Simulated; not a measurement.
# Al2Cl: what a guessed cell relaxes into, part 2 of 2

The task: take a trial cell of Al2Cl to zero force and stress.

DFT PBE, scalar-relativistic, plane waves, PAW.

### 4 Final relaxation

The end of the coarse run is made exact in the group found at a tolerance of 0.06 Å and reduced to its primitive cell.

Contents of input.yaml:

```yaml
crystal:
  lattice:
    - [0.0, 3.4630047901, 3.4630047901]
    - [3.4630047901, 0.0, 3.4630047901]
    - [3.4630047901, 3.4630047901, 0.0]
  atoms:
    - { symbol: Al, position: [0.25, 0.25, 0.25] }
    - { symbol: Al, position: [0.75, 0.75, 0.75] }
    - { symbol: Cl, position: [0.0, 0.0, 0.0] }
basis:
  ecutwfc: 420
kpoints:
  mp_grid: { grid: [12, 12, 12] }
hamiltonian:
  xc: pbe
scf:
  occupations: { method: gaussian, width: 0.1 }
output:
  forces: true
  stress: true
  eigenvalues: true
  write_density: true
  write_potential: true
  elf: true
  volumetric_format: npy
relax:
  adjacent_minimum: "off"
  f_tol: 0.01
  max_steps: 80
  cell: { stress_tol: 0.05 }
```

Launch:

```
$ dft run input.yaml --threads 1 --pin off --max-ram 2048MiB --backend cpu --events-out ev --progress --plain --runs-dir out
```

What it wrote:

```text
Warning: RAYON_NUM_THREADS=1 ignored (pool sized by the plan → 1); use --threads N
Engine: dft, aarch64-unknown-linux-gnu
Pseudopotentials: kind: paw
Pseudopotential: Al, paw, valence charge 3, recommended cutoff 420 eV (normal), Al.paw
Pseudopotential: Cl, paw, valence charge 7, recommended cutoff 420 eV (normal), Cl.paw
Functional definition: PBE
  parameter kappa = 0.804
  parameter beta = 0.06672455060314922
  exchange = pbe_x(kappa = kappa, mu = beta*pi^2/3)
  correlation = pbe_c(beta = beta)
Crystal: 3 atoms, lattice volume = 83.059 Å³
Basis set: ecut = 420 eV, 1639 PW (Γ), exchange–correlation on 72×72×72 points (8 copies of the dense FFT grid, shifted against one another)
Bands: 11, of which v1, the nominal top of the filled ones, is band 7 counted from 1 (6 counted from 0)
Symmetry: 48 space group operations
Space group: Fm-3m (ITA 225), of the structure as read, at distance tolerance 4.4e-5 Å
k-points: 72 of 1728
Non-local potential: Al, projectors of the file, l = 0: 2, l = 1: 2, l = 2: 1
Non-local potential: Cl, projectors of the file, l = 0: 2, l = 1: 2, l = 2: 2
PAW form: soft (Blöchl's): semilocal exchange-correlation on the pseudo side does not see the compensation charge
PAW one-centre angular grid: Al, 110 points (default); XC on 64 Gauss nodes
PAW one-centre angular grid: Cl, 110 points (default); XC on 64 Gauss nodes
Initial density: superposition of atomic densities (neutral atoms: chi_scale 0, normalization atom), corrected by the library's trained network
Initial wavefunctions: pseudopotential atomic-orbital guess
Functional: x = pbe(κ = 0.804, μ = 0.2195149727645171), c = pbe(β = 0.06672455060314922)
SCF iter   1: F=—  HF=-2153.046739 eV  |F-HF|=—  |Δ(HF+E_count)|=         —  Δρ=3.74e-3  dr2=2.51e-2  ethr=1.77e-3  ⟨swp⟩=5.5  Hψ=5368  notcnv=0
preconditioner: auto → Kerker (q_TF=auto, 2.003 Å⁻¹)  [metal: Δε(μ)=0.084 eV  Ē_g=6.420 eV  σ=0.100 eV  W_gap=0.44  n_scr=14 (ndim 8)  ℏωp=13.5 eV  f_vac=0.000  D(μ)=1.45/eV (n_scr^D=8)]
SCF iter   2: F=—  HF=-2153.041251 eV  |F-HF|=—  |Δ(HF+E_count)|=   5.49e-3  Δρ=1.67e-3  dr2=4.76e-3  ethr=1.93e-4  ⟨swp⟩=1.2  Hψ=1408  notcnv=0
SCF iter   3: F=—  HF=-2153.040726 eV  |F-HF|=—  |Δ(HF+E_count)|=   5.25e-4  Δρ=7.14e-4  dr2=8.93e-4  ethr=3.66e-5  ⟨swp⟩=1.3  Hψ=856  notcnv=0
SCF iter   4: F=—  HF=-2153.040723 eV  |F-HF|=—  |Δ(HF+E_count)|=   3.57e-6  Δρ=1.73e-4  dr2=6.86e-5  ethr=6.87e-6  ⟨swp⟩=2.1  Hψ=1164  notcnv=0
SCF iter   5: F=—  HF=-2153.040724 eV  |F-HF|=—  |Δ(HF+E_count)|=   1.01e-6  Δρ=6.03e-5  dr2=4.39e-6  ethr=5.28e-7  ⟨swp⟩=2.5  Hψ=1184  notcnv=0
SCF iter   6: F=-2153.040725 eV  HF=-2153.040725 eV  |F-HF|=5.04e-8  |Δ(HF+E_count)|=   1.15e-6  Δρ=1.08e-5  dr2=8.79e-8  ethr=7.69e-10  ⟨swp⟩=7.3  Hψ=5555  notcnv=0
SCF 1 converged in 6 iterations: F = -2153.040725 eV  dr2 = 8.79e-8
relax step   1: F+E_penalty+E_count = -2153.04072502 eV  Δ(F+E_penalty+E_count) = +0.000e0 eV  max|allowed force component| = 1.156e-17 eV/Å  Δτ_max = 0.0000 Å  P = +0.231 GPa  Ω = 83.059 Å³  (6 SCF iters, dr2 threshold 1.00e-7 eV, accepted)
Crystal: 3 atoms, lattice volume = 83.571 Å³
Initial density: handed on by an earlier stage of this run
Initial wavefunctions: those handed on with the density
iter 1 solved again at ethr=5.51e-7 eV; its pass at ethr=3.10e-3 eV (dr2=7.16e-5 eV) is discarded
SCF iter   1: F=—  HF=-2153.041253 eV  |F-HF|=—  |Δ(HF+E_count)|=         —  Δρ=1.75e-4  dr2=6.68e-5  ethr=5.51e-7  ⟨swp⟩=2.7  Hψ=5653  notcnv=0
preconditioner: auto → Kerker (q_TF=auto, 2.001 Å⁻¹)  [metal: Δε(μ)=0.091 eV  Ē_g=6.343 eV  σ=0.100 eV  W_gap=0.47  n_scr=14 (ndim 8)  ℏωp=13.5 eV  f_vac=0.000  D(μ)=1.49/eV (n_scr^D=8)]
SCF iter   2: F=—  HF=-2153.041225 eV  |F-HF|=—  |Δ(HF+E_count)|=   2.73e-5  Δρ=7.73e-5  dr2=1.25e-5  ethr=5.14e-7  ⟨swp⟩=1.9  Hψ=1046  notcnv=0
SCF iter   3: F=—  HF=-2153.041222 eV  |F-HF|=—  |Δ(HF+E_count)|=   3.06e-6  Δρ=3.32e-5  dr2=1.61e-6  ethr=9.63e-8  ⟨swp⟩=2.0  Hψ=1096  notcnv=0
SCF iter   4: F=-2153.041222 eV  HF=-2153.041222 eV  |F-HF|=1.44e-8  |Δ(HF+E_count)|=   2.62e-7  Δρ=6.71e-6  dr2=7.53e-8  ethr=1.03e-9  ⟨swp⟩=6.2  Hψ=4510  notcnv=0
SCF 2 converged in 4 iterations: F = -2153.041222 eV  dr2 = 7.53e-8
relax step   2: F+E_penalty+E_count = -2153.04122194 eV  Δ(F+E_penalty+E_count) = -4.969e-4 eV  max|allowed force component| = 7.247e-17 eV/Å  Δτ_max = 0.0000 Å  P = +0.101 GPa  Ω = 83.571 Å³  energy of the carried Pulay correction = -3.235e-5 eV  (4 SCF iters, dr2 threshold 1.34e-7 eV, accepted)
Crystal: 3 atoms, lattice volume = 83.974 Å³
iter 1 solved again at ethr=3.43e-7 eV; its pass at ethr=3.10e-3 eV (dr2=4.46e-5 eV) is discarded
SCF iter   1: F=—  HF=-2153.041347 eV  |F-HF|=—  |Δ(HF+E_count)|=         —  Δρ=1.33e-4  dr2=4.16e-5  ethr=3.43e-7  ⟨swp⟩=2.7  Hψ=5647  notcnv=0
preconditioner: auto → Kerker (q_TF=auto, 1.999 Å⁻¹)  [metal: Δε(μ)=0.090 eV  Ē_g=6.326 eV  σ=0.100 eV  W_gap=0.47  n_scr=14 (ndim 8)  ℏωp=13.4 eV  f_vac=0.000  D(μ)=1.50/eV (n_scr^D=8)]
SCF iter   2: F=—  HF=-2153.041325 eV  |F-HF|=—  |Δ(HF+E_count)|=   2.16e-5  Δρ=6.12e-5  dr2=8.55e-6  ethr=3.20e-7  ⟨swp⟩=1.8  Hψ=1017  notcnv=0
SCF iter   3: F=—  HF=-2153.041326 eV  |F-HF|=—  |Δ(HF+E_count)|=   2.47e-7  Δρ=2.75e-5  dr2=1.28e-6  ethr=6.57e-8  ⟨swp⟩=1.9  Hψ=1059  notcnv=0
SCF iter   4: F=—  HF=-2153.041325 eV  |F-HF|=—  |Δ(HF+E_count)|=   1.44e-7  Δρ=6.00e-6  dr2=6.38e-8  ethr=9.82e-9  ⟨swp⟩=2.0  Hψ=1106  notcnv=0
SCF iter   5: F=-2153.041326 eV  HF=-2153.041326 eV  |F-HF|=8.26e-10  |Δ(HF+E_count)|=   1.54e-8  Δρ=1.61e-6  dr2=4.55e-9  ethr=1.97e-10  ⟨swp⟩=7.1  Hψ=3858  notcnv=0
SCF 3 converged in 5 iterations: F = -2153.041326 eV  dr2 = 4.55e-9
relax step   3: F+E_penalty+E_count = -2153.04132551 eV  Δ(F+E_penalty+E_count) = -1.036e-4 eV  max|allowed force component| = 5.551e-17 eV/Å  Δτ_max = 0.0000 Å  P = +0.002 GPa  Ω = 83.974 Å³  energy of the carried Pulay correction = -5.766e-5 eV  (5 SCF iters, dr2 threshold 2.56e-8 eV, accepted)
Initial wavefunctions: pseudopotential atomic-orbital guess (no wavefunctions were taken with the density)
iter 1 solved again at ethr=1.55e-7 eV; its pass at ethr=3.10e-3 eV (dr2=2.01e-5 eV) is discarded
SCF iter   1: F=—  HF=-2153.041397 eV  |F-HF|=—  |Δ(HF+E_count)|=         —  Δρ=1.01e-5  dr2=7.97e-9  ethr=1.55e-7  ⟨swp⟩=3.0  Hψ=7509  notcnv=0
eigensolver tolerance schedule: the retry pair's looser diagonalisation over-reported the residual by 2519.17 of it (diagonalisation noise at 0.14 of the residual, at the tolerance the schedule requests for it); recorded, not acted on — ethr = c·dr2/N_el stays at c = 1.0e-1
preconditioner: auto → Kerker (q_TF=auto, 1.999 Å⁻¹)  [metal: Δε(μ)=0.091 eV  Ē_g=6.323 eV  σ=0.100 eV  W_gap=0.47  n_scr=14 (ndim 8)  ℏωp=13.4 eV  f_vac=0.000  D(μ)=1.51/eV (n_scr^D=8)]
SCF iter   2: F=—  HF=-2153.041388 eV  |F-HF|=—  |Δ(HF+E_count)|=   8.38e-6  Δρ=5.19e-6  dr2=3.41e-9  ethr=6.13e-11  ⟨swp⟩=2.3  Hψ=1278  notcnv=0
SCF iter   3: F=—  HF=-2153.041389 eV  |F-HF|=—  |Δ(HF+E_count)|=   3.26e-7  Δρ=7.27e-7  dr2=4.34e-10  ethr=2.63e-11  ⟨swp⟩=2.0  Hψ=1188  notcnv=0
SCF iter   4: F=—  HF=-2153.041389 eV  |F-HF|=—  |Δ(HF+E_count)|=   4.15e-9  Δρ=3.89e-7  dr2=1.82e-10  ethr=3.34e-12  ⟨swp⟩=2.4  Hψ=1234  notcnv=0
SCF iter   5: F=-2153.041389 eV  HF=-2153.041389 eV  |F-HF|=9.37e-11  |Δ(HF+E_count)|=  1.22e-10  Δρ=1.60e-7  dr2=1.64e-11  ethr=1.00e-12  ⟨swp⟩=4.0  Hψ=3438  notcnv=0
SCF 4 converged in 5 iterations: F = -2153.041389 eV  dr2 = 1.64e-11
relax step   4: F+E_penalty+E_count = -2153.04138865 eV  Δ(F+E_penalty+E_count) = -6.314e-5 eV  max|allowed force component| = 5.782e-17 eV/Å  Δτ_max = 0.0000 Å  P = +0.003 GPa  Ω = 83.974 Å³  stress off target by 2.97e-3 GPa  SCF on the basis re-selected at this cell (its energy is not comparable with the rows above)  (5 SCF iters)
basis re-selected at this cell: Δ(F+E_penalty+E_count) = -6.314e-5 eV, ΔP = +0.001 GPa vs the last step (what re-selecting the basis moved, of the pressure what is left beyond the Pulay correction that the steps carried, after the strain that the cell walked since its last selection, with what the two solves' SCF thresholds leave and, on support functions, any second-order correction that the steps lacked; it is no measure of the basis error at this ecutwfc). This SCF's stress stands 2.97e-3 GPa from its target on what of the cell is left free (relax.cell.stress_tol is 5.00e-2 GPa) and its largest allowed force component is 5.78e-17 eV/Å (relax.f_tol is 1.00e-2 eV/Å): within both
SCF converged after 5 iterations
Free energy (F): -2153.041389 eV
Harris-Foulkes:  -2153.041389 eV  (|F-HF|=9.37e-11)
Internal energy: -2153.033860 eV  (E = F + TS)
E sigma→0 (E₀):  -2153.037624 eV
Entropy (-TS):   -0.007529 eV (-2.510 meV/atom)
Fermi energy:    3.925119 eV
--- Per-component energies (eV) ---
  E_band       = -27.137359
  E_kinetic    = 195.246790
  E_local      = -337.839686  (includes V_loc(G=0)·N_el)
  E_nonlocal   = 52.234101
  E_hartree    = 119.313041
  E_xc         = -180.884604
  E_vxc        = -172.166579  (∫ρ·V_xc dr)
  E_paw        = -1592.849361  (= ΣΔE_a)
  E_vpaw       = -3.238188  (= ΣTr[D̂ρ^β])
  E_aug_tail   = 0.000089  (compensation charges beyond the density's cutoff)
  E_ewald      = -408.254228
  E_smearing   = -0.007529  (= −TS)
  E_closure    = 0.000000  (closes the sum)
  Σ components = -2153.041389   (vs F -2153.041389, Δ=0.00e0)
--- Forces (eV/Å), atoms counted from 1 ---
  atom   1  Al     0.00000000     0.00000000     0.00000000
  atom   2  Al    -0.00000000    -0.00000000    -0.00000000
  atom   3  Cl    -0.00000000     0.00000000    -0.00000000
  max |Σ_I F_I| component: 9.25e-18 eV/Å
--- Stress (GPa, compression-positive) ---
        0.002973       0.000000       0.000000
        0.000000       0.002973      -0.000000
        0.000000      -0.000000       0.002973
  P = ⅓ Tr σ = 0.0030 GPa (0.030 kbar)
--- Band table (eV; the first three rows and the last of 72) ---
  k-point 0: bands = ["-12.5532", "-1.8486", "-0.9094", "-0.9094", "-0.9094", "3.1222", "4.1665", "4.1665", "4.1665", "8.1658", "8.1658"]
  k-point 1: bands = ["-12.5470", "-2.0178", "-0.9246", "-0.9246", "-0.7164", "2.7300", "4.2219", "4.2219", "4.6630", "7.6602", "7.6602"]
  k-point 2: bands = ["-12.5300", "-2.3186", "-0.9648", "-0.9648", "-0.3843", "2.2532", "4.3654", "4.3654", "5.4190", "7.1489", "7.1489"]
  k-point 71: bands = ["-12.4284", "-2.4520", "-2.4520", "-1.5488", "1.9802", "1.9802", "3.5915", "3.6143", "6.4771", "6.4771", "9.0166"]
--- Relaxed structure (3 steps of the walk, 3 accepted, 1 SCFs on fresh bases) ---
  F+E_penalty+E_count = -2153.04138865 eV   max|allowed force component| = 5.782e-17 eV/Å   (the final SCF, on the basis selected at the relaxed cell)
  cell:  # Å, volume = 83.9736 Å³
    - [-7.802288425371372e-35, 3.475662533951247, 3.475662533951247]
    - [3.475662533951247, -4.10814370152207e-34, 3.475662533951247]
    - [3.475662533951247, 3.475662533951247, -3.423453084601725e-34]
  atoms:
    - { symbol: Al, position: [0.25, 0.25, 0.25] }
    - { symbol: Al, position: [0.75, 0.75, 0.75] }
    - { symbol: Cl, position: [-2.189817691764082e-34, 4.4414291808266234e-35, 2.2516114890625394e-34] }
```

Run time: 18 s. Hardware: 1 thread of Arm Neoverse V1, shared host; peak memory 0.38 GiB.

The steps of the relaxation:

```csv
step,energy from step 1 (eV/cell),largest force component (eV/Å),pressure (GPa),volume (Å³)
1,0.0000,0.0000,0.23,83.06
2,-0.0005,0.0000,0.10,83.57
3,-0.0006,0.0000,0.00,83.97
4,-0.0007,0.0000,0.00,83.97
```

Step 1 is the start. Step 4 repeats the geometry before it on a plane-wave basis chosen anew for that cell, so its energy need not be comparable with the rows above.

Lengths and angles in the start's conventional setting:

|  | before | after | change |
| --- | --- | --- | --- |
| a (Å) | 6.926 | 6.951 | +0.4 % |
| b (Å) | 6.926 | 6.951 | +0.4 % |
| c (Å) | 6.926 | 6.951 | +0.4 % |
| volume (Å³/atom) | 27.69 | 27.99 | +1.1 % |
| shortest distance (Å) | 2.999 | 3.010 | +0.4 % |
| space group (0.01 Å) | Fm-3m | Fm-3m | same |

The run keeps the 48 symmetry operations of the start, so it could not have lowered the symmetry.

Axes a, b and c in the maps are those of this run's conventional cell (a, b, c = 6.951, 6.951, 6.951 Å).

Density in a lattice plane of the grid's cell (edges 6.95 and 6.95 Å, at 0.250 of the third edge), which holds Al.

Values in e/Å³, 12 rows by 12 columns:
```
0.05 0.07 0.11 0.14 0.11 0.07 0.05 0.07 0.11 0.14 0.11 0.07
0.07 0.11 0.17 0.14 0.17 0.11 0.07 0.11 0.17 0.14 0.17 0.11
0.08 0.14 0.14 0.08 0.14 0.14 0.08 0.14 0.14 0.08 0.14 0.14
0.07 0.11 0.17 0.14 0.17 0.11 0.07 0.11 0.17 0.14 0.17 0.11
0.05 0.07 0.11 0.14 0.11 0.07 0.05 0.07 0.11 0.14 0.11 0.07
0.05 0.05 0.07 0.08 0.07 0.05 0.05 0.05 0.07 0.08 0.07 0.05
0.05 0.07 0.11 0.14 0.11 0.07 0.05 0.07 0.11 0.14 0.11 0.07
0.07 0.11 0.17 0.14 0.17 0.11 0.07 0.11 0.17 0.14 0.17 0.11
0.08 0.14 0.14 0.08 0.14 0.14 0.08 0.14 0.14 0.08 0.14 0.14
0.07 0.11 0.17 0.14 0.17 0.11 0.07 0.11 0.17 0.14 0.17 0.11
0.05 0.07 0.11 0.14 0.11 0.07 0.05 0.07 0.11 0.14 0.11 0.07
0.05 0.05 0.07 0.08 0.07 0.05 0.05 0.05 0.07 0.08 0.07 0.05
```
Columns run along the first of these edges and rows up along the second, over one cell in 12 and 12 even steps from the bottom left corner. Atoms in the plane (fractional): Al at (0.25, 0.25), Al at (0.75, 0.75), Al at (0.25, 0.75), Al at (0.75, 0.25).

ELF in the same plane.

Ten even steps from '0' (0.08) to '9' (0.97):
```
000124442100000124442100
001468886410001468886410
014787678741014787678741
137874546873137874546873
247857965874247856975874
137864547873137864547873
014787678741014787678741
001468886410001468886410
000124442100000124442100
000011211000000011211000
000124442100000124442100
001468886410001468886410
014787678741014787678741
137874546873137874546873
247856975874247857965874
137864547873137864547873
014787678741014787678741
001468886410001468886410
000124442100000124442100
000011211000000011211000
```
Columns run along the first of these edges and rows up along the second, over one cell in 24 and 20 even steps from the bottom left corner. Atoms in the plane (fractional): Al at (0.25, 0.25), Al at (0.75, 0.75), Al at (0.25, 0.75), Al at (0.75, 0.25).

Both are smooth fields of the valence electrons: close to the nuclei they are not physical.

Maxima of ELF outside the ion cores: 0.90 beside Al, off the lines to its neighbours, 1.0 Å from Al; 0.87 in the shell around Cl, 0.7 Å from Cl.

### 5 A further run, with the input changed

Contents of input.yaml:

```yaml
crystal:
  lattice:
    - [0.0, 3.475662534, 3.475662534]
    - [3.475662534, 0.0, 3.475662534]
    - [3.475662534, 3.475662534, 0.0]
  atoms:
    - { symbol: Al, position: [0.25, 0.25, 0.25] }
    - { symbol: Al, position: [0.75, 0.75, 0.75] }
    - { symbol: Cl, position: [0.0, 0.0, 0.0] }
basis:
  ecutwfc: 420
  ecutrho_ratio: 1
kpoints:
  mp_grid: { grid: [12, 12, 12] }
hamiltonian:
  xc: pbe
scf:
  occupations: { method: gaussian, width: 0.1 }
  max_iter: 75
output:
  forces: true
  eigenvalues: true
  stress: true
```

Launch:

```
$ dft run input.yaml --threads 1 --pin off --max-ram 2048MiB --backend cpu --events-out ev --progress --plain --runs-dir out
```

What it wrote, shortened:

```text
Warning: basis.ecutrho_ratio = 1 (ecutrho = 420 eV) is below the records' recommended 1680 eV
settings of this run that can trade accuracy for cost: basis.ecutrho_ratio < 4. Do not mix this run's numbers with those of runs without the same settings; the input reference describes each key
Warning: RAYON_NUM_THREADS=1 ignored (pool sized by the plan → 1); use --threads N
[...]
[... 4 set-up lines as earlier in the session ...]
[...]
Crystal: 3 atoms, lattice volume = 83.974 Å³
Basis set: ecut = 420 eV, 1639 PW (Γ), exchange–correlation on 60×60×60 points (8 copies of the dense FFT grid, shifted against one another)
Bands: 11, of which v1, the nominal top of the filled ones, is band 7 counted from 1 (6 counted from 0)
[... 1 set-up line as earlier in the session ...]
[...]
SCF converged after 6 iterations
Free energy (F): -2153.125334 eV
[...]
E sigma→0 (E₀):  -2153.121524 eV
Entropy (-TS):   -0.007619 eV (-2.540 meV/atom)
Fermi energy:    3.939367 eV
[...]
--- Forces (eV/Å), atoms counted from 1 ---
  atom   1  Al    -0.00000000     0.00000000     0.00000000
  atom   2  Al     0.00000000     0.00000000     0.00000000
  atom   3  Cl     0.00000000    -0.00000000    -0.00000000
[...]
--- Stress (GPa, compression-positive) ---
        0.584472      -0.000000       0.000000
       -0.000000       0.584472       0.000000
        0.000000       0.000000       0.584472
  P = ⅓ Tr σ = 0.5845 GPa (5.845 kbar)
--- Band table (eV; the first three rows and the last of 72) ---
  k-point 0: bands = ["-12.5256", "-1.8394", "-0.9043", "-0.9043", "-0.9043", "3.1259", "4.1729", "4.1729", "4.1729", "8.1761", "8.1761"]
[...]
settings of this run that can trade accuracy for cost: basis.ecutrho_ratio < 4. Do not mix this run's numbers with those of runs without the same settings; the input reference describes each key
```

It took 6 s on 1 thread of Arm Neoverse V1, shared host; peak memory 0.35 GiB.

### 6 Checking the result

The run converged and reported no error, with warnings (cutoff below recommended). Its log warns: «basis.ecutrho_ratio = 1 (ecutrho = 420 eV) is below the records' recommended 1680 eV»

The suspect setting: basis.ecutrho_ratio is 1. The density cutoff must be at least four times the energy cutoff of the waves.

The way back: delete basis.ecutrho_ratio (the default then holds).

```
    run     ending   energy change  pressure (GPa)  gap (eV)  force (eV/Å)  cycles  time
 step 4  converged               0             0.0      0.00          0.00       -  18 s
altered  converged  -28.0 meV/atom             0.6      0.00          0.00       6   6 s
```

Changing the numerical grids moves the energy by -28.0 meV/atom, and the pressure goes from 0.0 to 0.6 GPa. The log warns that the cutoff is under what these potentials recommend, so the shift holds truncation error.

### 7 What came out

What follows sums up all 2 parts. Changes of volume or cell count from the first structure of part 1.

| quantity | value |
| --- | --- |
| symmetry at the end (tolerance 0.05 Å) | space group Fm-3m (No. 225) |
| conventional cell | a = 6.951 Å, b = 6.951 Å, c = 6.951 Å, α = 90.00°, β = 90.00°, γ = 90.00° |
| volume | 27.99 Å³/atom |
| energy over the elements (uncorrected; H, N, O, F and Cl as molecules) | +0.47 eV/atom |
| gap on the mesh | none (metal) |

What this shows: The space group Fm-3m (No. 225) is kept, and the volume per atom grows by 33.2 % from the first guess. With a positive formation energy it can't be a ground state. No finished test with a distortion of lower symmetry is shown, so the end may be a saddle point. The final runs have no spin polarisation, so no magnetic state was tried and one may lie lower.
